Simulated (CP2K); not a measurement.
# CH2BF3O (SMILES OC(F)B(F)F): AM1, part 2 of 2

CP2K 2026.2. The steps go on from the part before.

### Step 3. The doublet cation

molecule.inp

```
&FORCE_EVAL
   METHOD QS
   &DFT
      CHARGE 1
      MULTIPLICITY 2
      UKS T
      &QS
         METHOD AM1
         EPS_DEFAULT 1.0E-10
         &SE
            &COULOMB
               CUTOFF [angstrom] 50
               RC_RANGE [angstrom] 0
            &END COULOMB
            &EXCHANGE
               CUTOFF [angstrom] 50
               RC_RANGE [angstrom] 0
            &END EXCHANGE
         &END SE
      &END QS
      &POISSON
         PERIODIC NONE
         POISSON_SOLVER ANALYTIC
      &END POISSON
      ! SCF settings
      &SCF
         SCF_GUESS ATOMIC
         EPS_SCF 1.0E-07
         MAX_SCF 80
         ADDED_MOS 2
         &DIAGONALIZATION
            ALGORITHM STANDARD
         &END DIAGONALIZATION
         &MIXING
            METHOD DIRECT_P_MIXING
            ALPHA 0.4
         &END MIXING
      &END SCF
      &PRINT
         &MOMENTS
            PERIODIC F
            REFERENCE COM
            MAX_MOMENT 1
         &END MOMENTS
         &MO ON
            ENERGIES T
            OCCUPATION_NUMBERS T
            NDIGITS 6
            &EACH
               QS_SCF 0
            &END EACH
            ADD_LAST NUMERIC
         &END MO
         &HIRSHFELD OFF
         &END HIRSHFELD
      &END PRINT
   &END DFT
   &SUBSYS
      ! vacuum box
      &CELL
         ABC [angstrom] 10.4 11.9 10.7
         PERIODIC NONE
      &END CELL
      &COORD
         O      5.039000     4.693500     6.020850
         C      5.682800     5.853300     5.641050
         F      6.403000     6.380200     6.701350
         B      4.562800     6.883400     5.162450
         F      3.978300     6.706500     3.998650
         F      4.213300     7.915700     5.887650
         H      5.681700     3.984300     6.121050
         H      6.421700     5.665200     4.848450
      &END COORD
   &END SUBSYS
&END FORCE_EVAL

&GLOBAL
   PROJECT_NAME molecule
   RUN_TYPE ENERGY
   PRINT_LEVEL MEDIUM
&END GLOBAL
```

Launch:

```sh
OMP_NUM_THREADS=1 cp2k.psmp -i molecule.inp > molecule.out 2>&1
```

What it wrote:

```text
CP2K| version string:                                       CP2K version 2026.2
 CP2K| Input file name                                              molecule.inp

 GLOBAL| Basis set file name                                           BASIS_SET
 GLOBAL| Potential file name                                           POTENTIAL
 GLOBAL| Coordinate file name                                      __STD_INPUT__
 GLOBAL| Method name                                                        CP2K
 GLOBAL| Project name                                                   molecule
 GLOBAL| Run type                                                         ENERGY
 GLOBAL| FFT library                                                       FFTW3
 GLOBAL| Diagonalization library                                       ScaLAPACK
 GLOBAL| Global print level                                               MEDIUM
 GLOBAL| Total number of message passing processes                             1
 GLOBAL| Number of threads for this process                                    1
 GLOBAL| CPU model name                                                  UNKNOWN

 CELL| Volume [angstrom^3]:                                          1324.232000
 CELL| Vector a [angstrom]:      10.400     0.000     0.000   |a| =    10.400000
 CELL| Vector b [angstrom]:       0.000    11.900     0.000   |b| =    11.900000
 CELL| Vector c [angstrom]:       0.000     0.000    10.700   |c| =    10.700000
 CELL| Angle (b,c), alpha [degree]:                                    90.000000
 CELL| Angle (a,c), beta  [degree]:                                    90.000000
 CELL| Angle (a,b), gamma [degree]:                                    90.000000
 CELL| Numerically orthorhombic:                                             YES
 CELL| Periodicity                                                          NONE

 GENERATE|  Preliminary Number of Bonds generated:                             0
 GENERATE|  Achieved consistency in connectivity generation.

                                   2008 - 2015

 SEMIEMPIRICAL|                             Coulomb Integral cutoff/taper values
 SEMIEMPIRICAL| Cutoff [a.u.]                                             94.486
 SEMIEMPIRICAL| Taper  [a.u.]                                             94.486
 SEMIEMPIRICAL| Range  [a.u.]                                              0.000

 SEMIEMPIRICAL|                            Exchange Integral cutoff/taper values
 SEMIEMPIRICAL| Cutoff [a.u.]                                             94.486
 SEMIEMPIRICAL| Taper  [a.u.]                                             94.486
 SEMIEMPIRICAL| Range  [a.u.]                                              0.000

 ATOMIC KIND INFORMATION

  1. Atomic kind: O                                     Number of atoms:       1

     Orbital Basis Set                                             Oxygen_STO-6G

       Number of orbital shell sets:                                           2
       Number of orbital shells:                                               2
       Number of primitive Cartesian functions:                               12
       Number of Cartesian basis functions:                                    4
       Number of spherical basis functions:                                    4
       Norm type:                                                              2

     AE Potential information for                                         Oxygen
       Gaussian exponent of the core charge distribution:               3.753049
       Electronic configuration (s p d ...):                       2   4   0   0

  2. Atomic kind: C                                     Number of atoms:       1

     Orbital Basis Set                                             Carbon_STO-6G

       Number of orbital shell sets:                                           2
       Number of orbital shells:                                               2
       Number of primitive Cartesian functions:                               12
       Number of Cartesian basis functions:                                    4
       Number of spherical basis functions:                                    4
       Norm type:                                                              2

     AE Potential information for                                         Carbon
       Gaussian exponent of the core charge distribution:               3.373250
       Electronic configuration (s p d ...):                       2   2   0   0

  3. Atomic kind: F                                     Number of atoms:       3

     Orbital Basis Set                                           Fluorine_STO-6G

       Number of orbital shell sets:                                           2
       Number of orbital shells:                                               2
       Number of primitive Cartesian functions:                               12
       Number of Cartesian basis functions:                                    4
       Number of spherical basis functions:                                    4
       Norm type:                                                              2

     AE Potential information for                                       Fluorine
       Gaussian exponent of the core charge distribution:               3.858025
       Electronic configuration (s p d ...):                       2   5   0   0

  4. Atomic kind: B                                     Number of atoms:       1

     Orbital Basis Set                                              Boron_STO-6G

[... 100 lines left out ...]
  Step     Update method      Time    Convergence         Total energy    Change
[... 33 lines left out ...]
  *** SCF run converged in    31 steps ***

  Core-core repulsion energy [eV]:                           3157.01339940709340
  Core Hamiltonian energy [eV]:                             -3278.05781439211205
  Two-electron integral energy [eV]:                        -3745.79771788629250
  Electronic energy [eV]:                                   -5150.95667333525853

  Total energy [eV]:                                        -1993.94327392816490

  Atomic reference energy [eV]:                              1993.15106049785004
  Heat of formation [kcal/mol]:                               -18.26887715029010

 MO| ALPHA EIGENVALUES AND OCCUPATION NUMBERS
 MO|
 MO|  Index      Eigenvalue [a.u.]        Eigenvalue [eV]             Occupation
 MO|      1              -2.128714             -57.925242               1.000000
 MO|      2              -2.109408             -57.399910               1.000000
 MO|      3              -2.076754             -56.511355               1.000000
[... 16 lines of this table left out ...]
 MO|     20              -0.184991              -5.033865               0.000000
 MO| Sum:                                                              18.000000
 MO| E(Fermi):           -0.699148 a.u.        -19.024781 eV
 MO| Band gap:            0.479409 a.u.         13.045380 eV

 MO| BETA EIGENVALUES AND OCCUPATION NUMBERS
 MO|
 MO|  Index      Eigenvalue [a.u.]        Eigenvalue [eV]             Occupation
 MO|      1              -2.102056             -57.199859               1.000000
 MO|      2              -2.081758             -56.647526               1.000000
 MO|      3              -2.058984             -56.027792               1.000000
[... 15 lines of this table left out ...]
 MO|     19              -0.206131              -5.609114               0.000000
 MO| Sum:                                                              17.000000
 MO| E(Fermi):           -0.702335 a.u.        -19.111521 eV
 MO| Band gap:            0.291432 a.u.          7.930269 eV

 POPULATION ANALYSIS

 # Atom  Element  Kind  Atomic population (alpha,beta)   Net charge  Spin moment
      1     O        1           3.151234     3.095138    -0.246372     0.056096
      2     C        2           2.033247     1.835490     0.131263     0.197757
      3     F        3           3.625122     3.320384     0.054494     0.304738
[... 4 lines of this table left out ...]
      8     H        5           0.435461     0.271901     0.292638     0.163560
 # Total charge and spin        18.000000    17.000000     1.000000

 SE_DIPOLE| Dipole type                                             non-periodic
 SE_DIPOLE| Moment [a.u.]          -1.47867170       1.01719121       0.36213836
 SE_DIPOLE| Moment [Debye]         -3.75840823       2.58544191       0.92046382
 SE_DIPOLE| Derivative [a.u.]       0.00000000       0.00000000       0.00000000

 ENERGY| Total FORCE_EVAL ( QS ) energy [hartree]            -73.276070207937821

 MEMORY| Estimated peak process memory [MiB]                                 138

 -------------------------------------------------------------------------------
 ----                             MULTIGRID INFO                            ----
 -------------------------------------------------------------------------------
 total grid count     :          2970              cutoff [a.u.]            1.00

 -------------------------------------------------------------------------------
 -                                                                             -
 -                                T I M I N G                                  -
 -                                                                             -
 -------------------------------------------------------------------------------
 SUBROUTINE                       CALLS  ASD         SELF TIME        TOTAL TIME
                                MAXIMUM       AVERAGE  MAXIMUM  AVERAGE  MAXIMUM
 CP2K                                 1  1.0    0.002    0.002    0.067    0.067
 qs_energies                          1  2.0    0.000    0.000    0.061    0.061
 scf_env_do_scf                       1  3.0    0.000    0.000    0.059    0.059
 scf_env_do_scf_inner_loop           31  4.0    0.001    0.001    0.059    0.059
 qs_scf_new_mos                      31  5.0    0.000    0.000    0.043    0.043
 calculate_dm_sparse                 62  6.0    0.000    0.000    0.026    0.026
 cp_dbcsr_plus_fm_fm_t               62  7.0    0.000    0.000    0.026    0.026
 dbcsr_multiply_generic              62  8.0    0.001    0.001    0.019    0.019
 qs_ks_update_qs_env                 31  5.0    0.000    0.000    0.013    0.013
 rebuild_ks_matrix                   31  6.0    0.000    0.000    0.012    0.012
 build_se_fock_matrix                31  7.0    0.000    0.000    0.012    0.012
 make_m2s                           124  9.0    0.001    0.001    0.010    0.010
 build_fock_matrix_coulomb           31  8.0    0.002    0.002    0.009    0.009
 dbcsr_finalize                    1073 10.3    0.002    0.002    0.006    0.006
 eigensolver_simple                  62  6.0    0.002    0.002    0.006    0.006
 -------------------------------------------------------------------------------

 -------------------------------------------------------------------------------
```

Run time: 0.26 s. Hardware: 1 thread of Arm Neoverse V2, shared host.

### Step 4. Summary of results

The summary covers parts 1 to 2.

Level: AM1.

```
                                          quantity            value
                     singlet CH2BF3O: total energy     -73.69840 Eh
                    singlet CH2BF3O: dipole moment           2.11 D
                      singlet CH2BF3O: HOMO energy        -11.76 eV
                      singlet CH2BF3O: LUMO energy          1.06 eV
                    singlet CH2BF3O: HOMO–LUMO gap         12.82 eV
                singlet CH2BF3O: heat of formation  -283.3 kcal/mol
                      doublet cation: total energy     -73.27607 Eh
doublet cation: HOMO energy (highest over α and β)        -19.02 eV
 doublet cation: LUMO energy (lowest over α and β)        -11.18 eV
                 doublet cation: heat of formation   -18.3 kcal/mol
vertical ionisation energy (to the doublet cation)        11.492 eV
```

What this shows: The vertical ionisation energy comes to 11.49 eV (265 kcal/mol).
